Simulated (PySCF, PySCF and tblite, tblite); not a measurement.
# C₃H₁₄GeSi₂: conformers and averaged spectra, part 2 of 2

PySCF and tblite. Atoms count from 0. The steps go on from the part before.

### Step 5. Shieldings, conformer 2: PBE0/pcSseg-1

The job: settings as JSON, then the geometry in Å.

```
{"job": {"xc": "PBE0", "basis": "pcSseg-1", "kind": "nmr", "pop": false}, "charge": 0, "multiplicity": 1}
C      1.198803    -1.552805     1.414146
Si     1.196095     0.057416     0.396509
C      2.652942     0.013278    -0.829787
Si    -0.854713     0.229400    -0.708945
C     -1.259973     2.028245    -1.187917
Ge    -2.611830    -0.562871     0.644166
H      1.128594    -2.425476     0.770149
H      0.348732    -1.580157     2.091675
H      2.098717    -1.660532     2.012575
H      1.450653     1.171918     1.335746
H      3.602278    -0.122786    -0.320152
H      2.715317     0.938272    -1.394800
H      2.544813    -0.798553    -1.543324
H     -0.914058    -0.551208    -1.962612
H     -0.511575     2.441505    -1.857350
H     -1.301202     2.663382    -0.306844
H     -2.223170     2.096465    -1.686765
H     -2.492070    -0.207758     2.101714
H     -2.763098    -2.057083     0.701891
H     -4.010405    -0.109974     0.326890
```

Log:

```text
coarse grid: 70392 points
cycle   1  E = -2777.7443763983  dE = -6.404e-01  |g| = 9.506e-01  |ddm| = 3.908e+00
cycle   2  E = -2777.7109690434  dE =  3.341e-02  |g| = 9.604e-01  |ddm| = 1.061e+00
cycle   3  E = -2777.8390687828  dE = -1.281e-01  |g| = 8.158e-02  |ddm| = 6.829e-01
cycle   4  E = -2777.8404736366  dE = -1.405e-03  |g| = 1.834e-02  |ddm| = 1.087e-01
cycle   5  E = -2777.8405769777  dE = -1.033e-04  |g| = 4.906e-03  |ddm| = 2.860e-02
cycle   6  E = -2777.8405830515  dE = -6.074e-06  |g| = 1.109e-03  |ddm| = 5.328e-03
final grid: 145728 points
cycle   7  E = -2777.8406305804  dE = -4.001e-08  |g| = 1.231e-03  |ddm| = 3.577e-03
cycle   8  E = -2777.8406304179  dE =  1.625e-07  |g| = 1.492e-03  |ddm| = 2.721e-03
cycle   9  E = -2777.8406309997  dE = -5.818e-07  |g| = 9.755e-05  |ddm| = 1.410e-03
cycle  10  E = -2777.8406310021  dE = -2.397e-09  |g| = 1.337e-05  |ddm| = 1.516e-04
cycle  11  E = -2777.8406310022  dE = -4.638e-11  |g| = 4.284e-06  |ddm| = 1.617e-05
converged SCF energy = -2777.8406310022

GIAO shielding tensors (ppm)
atom      isotropic    diamagn.    paramagn.     s11        s22        s33       span
  0 C      190.441     254.781     -64.340    184.861    192.137    194.326      9.465
  1 Si     389.689     881.522    -491.833    358.775    404.036    406.257     47.482
  2 C      190.467     253.310     -62.843    188.641    189.623    193.136      4.494
  3 Si     426.059     881.884    -455.825    397.808    417.770    462.599     64.791
  4 C      194.097     252.667     -58.570    190.044    195.305    196.943      6.899
  5 Ge    1705.293    2758.290   -1052.996   1656.862   1702.212   1756.806     99.944
  6 H       31.705      32.303      -0.597     28.133     29.205     37.778      9.645
  7 H       31.548      32.630      -1.082     25.505     31.040     38.097     12.592
  8 H       31.360      29.935       1.425     26.305     28.139     39.635     13.330
  9 H       27.346      31.156      -3.809     24.788     25.357     31.893      7.105
 10 H       31.323      29.277       2.046     26.302     28.388     39.279     12.978
 11 H       31.473      31.066       0.407     26.311     29.441     38.668     12.358
 12 H       31.631      31.561       0.071     27.208     29.581     38.104     10.896
 13 H       27.692      30.873      -3.181     24.936     25.431     32.709      7.773
 14 H       31.368      30.932       0.436     25.631     29.098     39.375     13.744
 15 H       31.594      31.449       0.145     27.163     29.352     38.266     11.103
 16 H       31.291      29.465       1.826     25.618     29.029     39.225     13.607
 17 H       28.694      30.769      -2.075     21.895     24.023     40.163     18.268
 18 H       28.642      30.467      -1.825     21.744     23.461     40.722     18.977
 19 H       28.606      29.901      -1.295     21.722     22.896     41.200     19.478
```

Run time: 73 s. Hardware: 1 thread of Intel Xeon at 2.70GHz, shared host; peak memory 1.1 GiB.

Key values: HOMO -7.72 eV, LUMO -0.22 eV; dipole 1.46 D.

### Step 6. Shieldings, conformer 3: PBE0/pcSseg-1

The job: settings as JSON, then the geometry in Å.

```
{"job": {"xc": "PBE0", "basis": "pcSseg-1", "kind": "nmr", "pop": false}, "charge": 0, "multiplicity": 1}
C     -2.305864    -0.190428     1.314237
Si    -0.898130    -1.051197     0.360203
C     -1.337179    -1.053999    -1.494580
Si     1.145352     0.043857     0.646434
C      0.921064     1.879839     1.113607
Ge     2.436695    -0.023333    -1.323019
H     -3.258421    -0.687969     1.156630
H     -2.423367     0.844299     1.004727
H     -2.109466    -0.191841     2.382188
H     -0.862511    -2.458426     0.808770
H     -1.487713    -0.043908    -1.867233
H     -2.243008    -1.616151    -1.702247
H     -0.533271    -1.497938    -2.077090
H      1.974728    -0.551020     1.712707
H      1.880581     2.374961     1.239084
H      0.369277     1.990078     2.042457
H      0.375688     2.415670     0.340578
H      2.633851    -1.400137    -1.894612
H      3.844474     0.503216    -1.266348
H      1.872071     0.725104    -2.499527
```

Log:

```text
coarse grid: 70392 points
cycle   1  E = -2777.7445951451  dE = -6.423e-01  |g| = 9.504e-01  |ddm| = 3.911e+00
cycle   2  E = -2777.7081111599  dE =  3.648e-02  |g| = 9.649e-01  |ddm| = 1.066e+00
cycle   3  E = -2777.8386913157  dE = -1.306e-01  |g| = 8.725e-02  |ddm| = 7.003e-01
cycle   4  E = -2777.8404353292  dE = -1.744e-03  |g| = 2.276e-02  |ddm| = 1.248e-01
cycle   5  E = -2777.8405909611  dE = -1.556e-04  |g| = 5.037e-03  |ddm| = 3.212e-02
cycle   6  E = -2777.8405963135  dE = -5.352e-06  |g| = 1.136e-03  |ddm| = 5.425e-03
final grid: 145728 points
cycle   7  E = -2777.8405911729  dE = -6.508e-08  |g| = 1.225e-03  |ddm| = 3.264e-03
cycle   8  E = -2777.8405910661  dE =  1.068e-07  |g| = 1.465e-03  |ddm| = 2.769e-03
cycle   9  E = -2777.8405915608  dE = -4.947e-07  |g| = 9.745e-05  |ddm| = 1.367e-03
cycle  10  E = -2777.8405915636  dE = -2.812e-09  |g| = 1.174e-05  |ddm| = 1.517e-04
cycle  11  E = -2777.8405915636  dE = -2.683e-11  |g| = 3.406e-06  |ddm| = 1.433e-05
converged SCF energy = -2777.8405915636

GIAO shielding tensors (ppm)
atom      isotropic    diamagn.    paramagn.     s11        s22        s33       span
  0 C      191.618     253.502     -61.884    187.117    191.307    196.430      9.313
  1 Si     393.868     881.180    -487.312    361.639    399.651    420.315     58.676
  2 C      190.426     255.013     -64.587    184.275    191.569    195.434     11.158
  3 Si     428.740     881.483    -452.744    400.303    423.021    462.895     62.593
  4 C      195.337     253.598     -58.262    189.733    196.772    199.505      9.772
  5 Ge    1704.925    2758.143   -1053.218   1671.958   1689.095   1753.721     81.763
  6 H       31.307      29.312       1.995     26.252     28.339     39.330     13.078
  7 H       31.629      32.631      -1.001     27.076     30.332     37.480     10.404
  8 H       31.584      30.705       0.879     26.633     28.990     39.130     12.496
  9 H       27.337      30.242      -2.905     24.364     25.007     32.639      8.275
 10 H       31.618      33.366      -1.748     27.996     29.726     37.133      9.137
 11 H       31.345      29.962       1.383     26.175     28.172     39.689     13.514
 12 H       31.570      32.402      -0.833     25.607     30.939     38.163     12.556
 13 H       27.645      29.981      -2.336     24.419     25.110     33.405      8.985
 14 H       31.276      29.716       1.560     25.560     29.004     39.265     13.705
 15 H       31.392      31.315       0.077     25.728     29.087     39.362     13.634
 16 H       31.636      32.817      -1.181     27.535     29.482     37.890     10.356
 17 H       28.702      30.328      -1.626     21.650     23.692     40.763     19.113
 18 H       28.541      29.679      -1.139     21.756     22.568     41.298     19.543
 19 H       28.714      30.846      -2.132     22.085     24.044     40.012     17.927
```

It took 73 s on 1 thread of Intel Xeon at 2.70GHz, shared host; peak memory 1.1 GiB.

In short: HOMO -7.76 eV, LUMO -0.21 eV; dipole 1.65 D.

### Step 7. The ensemble: properties at PBE0/pcSseg-1

The job: settings as JSON, then the geometry in Å.

```
{"job": {"study": "conf", "smiles": "C[SiH](C)[Si@H](C)[GeH3]", "search": {"seed": 3114, "n_embed": 60, "ff_keep": 14, "window": 3.0, "nmax": 10, "temps": [180, 230, 298.15, 330, 400], "t_ref": 298.15, "order": 0.0005}, "level": {"nmr": {"xc": "PBE0", "basis": "pcSseg-1"}}, "kind": "conf"}, "charge": 0, "multiplicity": 1}
C     -1.871229     0.187659    -1.278593
Si    -1.311240     0.234815     0.544019
C     -1.744672    -1.441531     1.336875
Si     1.001522     0.554591     0.643012
C      1.532495     2.183452    -0.191671
Ge     2.146989    -1.197152    -0.447579
H     -2.926430    -0.052215    -1.373538
H     -1.314585    -0.561531    -1.836858
H     -1.709906     1.145185    -1.765325
H     -2.101871     1.279199     1.227086
H     -2.801368    -1.675149     1.244662
H     -1.498647    -1.449404     2.394470
H     -1.188426    -2.248655     0.866171
H      1.527732     0.601430     2.021728
H      2.609552     2.320477    -0.142946
H      1.068718     3.043054     0.282416
H      1.248309     2.192946    -1.240800
H      1.878957    -2.570384     0.104890
H      3.649984    -1.158027    -0.489807
H      1.798969    -1.378082    -1.901249
```

Log:

```text
conformer  sym    E(xTB)   E(DFT)   G(298.15 K)  weight  dipole/D
    1     C1      0.037    0.000    0.000   0.6594    1.104
    2     C1      0.000    0.784    0.865   0.1532    1.460
    3     C1      0.122    0.611    0.745   0.1874    1.650

mean shielding (ppm) by class
class atoms           180 K      230 K   298.15 K      330 K      400 K
  0 C  0            191.649    191.593    191.533    191.512    191.474
  1 Si 1            391.506    391.542    391.569    391.577    391.589
  2 C  2            190.719    190.693    190.666    190.657    190.641
  3 Si 3            426.234    426.352    426.464    426.503    426.569
  4 C  4            194.826    194.819    194.809    194.804    194.797
  5 Ge 5           1709.123   1708.741   1708.354   1708.216    1707.98
  6 H  6,7,8         31.503     31.505     31.507     31.507     31.508
  7 H  9             27.285      27.29     27.296     27.298     27.301
  8 H  10,11,12      31.527     31.524     31.521     31.519     31.517
  9 H  13            27.649      27.65     27.652     27.653     27.654
 10 H  14,15,16       31.43     31.429     31.429     31.429     31.429
 11 H  17,18,19      28.627     28.629     28.631     28.632     28.634
```

The search (ETKDG, UFF, GFN2-xTB) embedded 60 structures, kept 3 distinct ones after the force field and 3 after xTB; 3 were carried on (window 3.0 kcal/mol at the search's own energies). Energies: PBE0/pcSseg-1 with D3(BJ).

The conformers at 298 K:

| no. | group | mirror pair | ΔE xTB | ΔE DFT | ΔG | weight (%) | μ (D) | C0–Si1–Si3–Ge5 (°) | A, B, C (GHz) |
| --- | --- | --- | --- | --- | --- | --- | --- | --- | --- |
| 1 | C1 | no | 0.04 | 0.00 | 0.00 | 65.9 | 1.10 | -60 | 1.71, 0.82, 0.68 |
| 2 | C1 | no | 0.00 | 0.78 | 0.86 | 15.3 | 1.46 | 37 | 2.02, 0.76, 0.59 |
| 3 | C1 | no | 0.12 | 0.61 | 0.74 | 18.7 | 1.65 | -144 | 2.09, 0.75, 0.61 |

Energies in kcal/mol. ΔG holds xTB vibrations and rotation, symmetry numbers and mirror pairs.

Weights (%) by temperature:

| no. | 180 K | 230 K | 298 K | 330 K | 400 K |
| --- | --- | --- | --- | --- | --- |
| 1 | 81.5 | 73.8 | 65.9 | 63.1 | 58.3 |
| 3 | 11.0 | 15.0 | 18.7 | 20.0 | 22.2 |
| 2 | 7.5 | 11.3 | 15.3 | 16.8 | 19.4 |

Other ways of weighting, at the same temperature:

| scheme | 1 | 3 | 2 | mean μ (D) |
| --- | --- | --- | --- | --- |
| DFT free energy | 66 | 19 | 15 | 1.26 |
| DFT energy, symmetry counted | 62 | 22 | 16 | 1.28 |
| DFT energy alone | 62 | 22 | 16 | 1.28 |
| xTB energy, symmetry counted | 34 | 30 | 36 | 1.40 |
| xTB free energy | 38 | 26 | 35 | 1.37 |
| lowest conformer only | 100 | 0 | 0 | 1.10 |
| equal weights | 33 | 33 | 33 | 1.41 |
| conformers found from three starts alone | 78 | 22 | 0 | 1.23 |

Shifts against references run at the same level (1H TMS 31.72, 13C TMS 186.9, 73Ge GeMe4 1331, 29Si TMS 349.2 ppm of shielding), by class of atoms, at 298 K:

| atoms | environment | no. 1 | no. 3 | no. 2 | average |
| --- | --- | --- | --- | --- | --- |
| C2 | methyl carbon bonded to Si | -3.9 | -3.5 | -3.5 | -3.7 |
| C0 | methyl carbon bonded to Si | -4.8 | -4.7 | -3.5 | -4.6 |
| C4 | methyl carbon bonded to Si | -7.9 | -8.4 | -7.2 | -7.9 |
| H9 | hydrogen on a silicon bonded to 2 C, Si | 4.44 | 4.38 | 4.37 | 4.42 |
| H13 | hydrogen on a silicon bonded to C, Ge, Si | 4.07 | 4.07 | 4.02 | 4.06 |
| H17, H18, H19 | hydrogen on a germanium bonded to Si | 3.09 | 3.06 | 3.07 | 3.09 |
| H14, H15, H16 | hydrogen on a methyl carbon bonded to Si | 0.29 | 0.28 | 0.30 | 0.29 |
| H6, H7, H8 | hydrogen on a methyl carbon bonded to Si | 0.22 | 0.21 | 0.18 | 0.21 |
| H10, H11, H12 | hydrogen on a methyl carbon bonded to Si | 0.18 | 0.21 | 0.24 | 0.20 |
| Si1 | silicon bonded to 2 C, Si, H | -42.2 | -44.7 | -40.5 | -42.4 |
| Si3 | silicon bonded to C, Ge, Si, H | -76.8 | -79.6 | -76.9 | -77.3 |
| Ge5 | germanium bonded to Si, 3 H | -379 | -374 | -374 | -377 |

Effective distances for nuclear Overhauser effects, ⟨r⁻⁶⟩^(−1/6) over all pairs of two classes (Å): H13···H14 3.13; H6···H9 3.16; H9···H10 3.16; H6···H10 3.67; H9···H13 3.78; H13···H17 3.87; H6···H14 4.10; H10···H13 4.11.

### Step 8. Outcome

What follows sums up all 2 parts.

| quantity | value |
| --- | --- |
| conformers | 3; the first in weight is no. 1 (C1), 66 % at 298 K |
| root-mean-square dipole | 1.28 D |
| averaged 13C shifts (PBE0/pcSseg-1) | -3.7, -4.6, -7.9 ppm |
| averaged 1H shifts (PBE0/pcSseg-1) | 4.42, 4.06, 3.09, 0.29, 0.21, 0.20 ppm |
| averaged 29Si shifts (PBE0/pcSseg-1) | -42.4, -77.3 ppm |

In words: Conformer 1 leads with 66 % at 298 K, and its share goes from 82 % at 180 K to 58 % at 400 K. xTB puts no. 2 lowest, DFT no. 1. Among conformers over 5 %, C0 differs by 1.3 ppm, while the average moves by 0.2 ppm from 180 to 400 K. Spin-orbit coupling is left out, which matters at and beside the heavy atoms.
